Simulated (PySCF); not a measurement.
# C8H12LaN2 (La(COT)(NH2)2-): the cost of one run

The runs use PySCF 2.14.0; PBE, La lcecp-1-SVP with ECP46, C def2-SVP, H def2-SVP, N def2-SVP; scalar-relativistic core potentials, no spin–orbit coupling.

2 further runs of the same task are left out: 2 for a known fault of the program. Runs told in other sessions of the task aren't counted.

**1. The system as given**

23 atoms, charge -1, spin multiplicity 1.

Bond lengths: La1–C2 2.899 Å, La1–C3 2.857 Å, La1–C4 2.829 Å, La1–C5 2.874 Å, La1–C6 2.899 Å, La1–C7 2.857 Å, La1–C8 2.829 Å, La1–C9 2.874 Å, La1–N18 2.371 Å, La1–N21 2.371 Å, C2–C3 1.422 Å, C2–C9 1.423 Å, C2–H10 1.104 Å, C3–C4 1.429 Å, C3–H11 1.104 Å, C4–C5 1.426 Å, C4–H12 1.104 Å, C5–C6 1.423 Å and more. Angles: C2–La1–C3 28.6°, C2–La1–C4 54.8°, C2–La1–C5 73.3°, C2–La1–C6 79.9°, C2–La1–C7 73.4°, C2–La1–C8 54.6°, C2–La1–C9 28.5°, C2–La1–N18 95.1°, C2–La1–N21 172.8°, C3–La1–C4 29.1°, C3–La1–C5 54.8°, C3–La1–C6 73.4°, C3–La1–C7 81.2°, C3–La1–C8 74.2°, C3–La1–C9 54.6°, C3–La1–N18 104.6°, C3–La1–N21 144.9°, C4–La1–C5 29.0° and more.

Geometry (Å):

```csv
atom,x (Å),y (Å),z (Å)
La1,0.0000,0.0000,-0.5770
C2,1.8617,0.0243,1.6449
C3,1.2987,1.3292,1.5931
C4,-0.0281,1.8586,1.5557
C5,-1.3389,1.2988,1.6095
C6,-1.8617,-0.0243,1.6449
C7,-1.2987,-1.3292,1.5931
C8,0.0281,-1.8586,1.5557
C9,1.3389,-1.2988,1.6095
H10,2.9655,0.0417,1.6174
H11,2.0670,2.1189,1.5203
H12,-0.0406,2.9596,1.4710
H13,-2.1293,2.0681,1.5604
H14,-2.9655,-0.0417,1.6174
H15,-2.0670,-2.1189,1.5203
H16,0.0406,-2.9596,1.4710
H17,2.1293,-2.0681,1.5604
N18,1.6712,-0.1904,-2.2478
H19,2.6572,-0.4696,-2.1294
H20,1.5773,0.0252,-3.2518
N21,-1.6712,0.1904,-2.2478
H22,-2.6572,0.4696,-2.1294
H23,-1.5773,-0.0252,-3.2518
```

Formal oxidation states: La +3. Ligands: COT is cyclooctatetraene. The 4f shell is empty and lies in the core potential. An earlier session relaxed this geometry at PBE, La lcecp-1-SVP with ECP46, C def2-SVP, H def2-SVP, N def2-SVP (singlet, point group C2).

Its energy there is -452.448442 Eh.

**2. Atoms moved at random, σ = 0.15 Å**

run.py (the lines that set the calculation)

```python
mol = gto.M(atom='''
La     0.08540    -0.02927    -0.63295
C      1.84524     0.08047     1.57605
C      1.27022     1.03033     1.58539
C      0.32939     1.81117     1.34891
C     -1.31895     1.25202     1.62803
C     -1.71456    -0.19435     1.88460
C     -1.14387    -1.28643     1.56123
C      0.04688    -1.83390     1.42195
C      1.36005    -1.29763     1.81983
H      3.08601     0.27420     1.47230
H      2.21082     1.88273     1.44607
H     -0.18019     3.24006     1.46887
H     -2.15451     1.98039     1.55550
H     -3.01875     0.10789     1.80983
H     -2.23586    -2.11485     1.80919
H      0.09195    -2.76305     1.42292
H      1.81455    -2.24017     1.56852
N      1.60576    -0.25390    -2.31027
H      2.57562    -0.29594    -2.37054
H      1.40264    -0.02157    -3.21028
N     -1.65252     0.11194    -2.32213
H     -2.77423     0.60569    -2.05730
H     -1.53108    -0.04581    -3.16631''',
    basis={'La': 'lcecp-1-SVP', 'C': 'def2-SVP', 'H': 'def2-SVP', 'N': 'def2-SVP'},
    ecp={'La': 'lcecp-1-SVP'},
    charge=-1, spin=0)
mf = dft.RKS(mol, xc='PBE')
mf.grids.atom_grid = (50, 194)  # f atoms: unpruned, at least (60, 302)
mf = mf.density_fit()  # fitting sets: La AutoAux, C def2-universal-JKFIT, H def2-universal-JKFIT, N def2-universal-JKFIT
mf.conv_tol = 1e-08; mf.max_cycle = 55
mf.kernel(dm0)  # dm0: the density of the relaxed state
```

On the command line:

```
$ OMP_NUM_THREADS=4 python run.py
```

**Question.** How long does this run take on 4 threads of Arm Neoverse V1, shared host?

About 28 s.
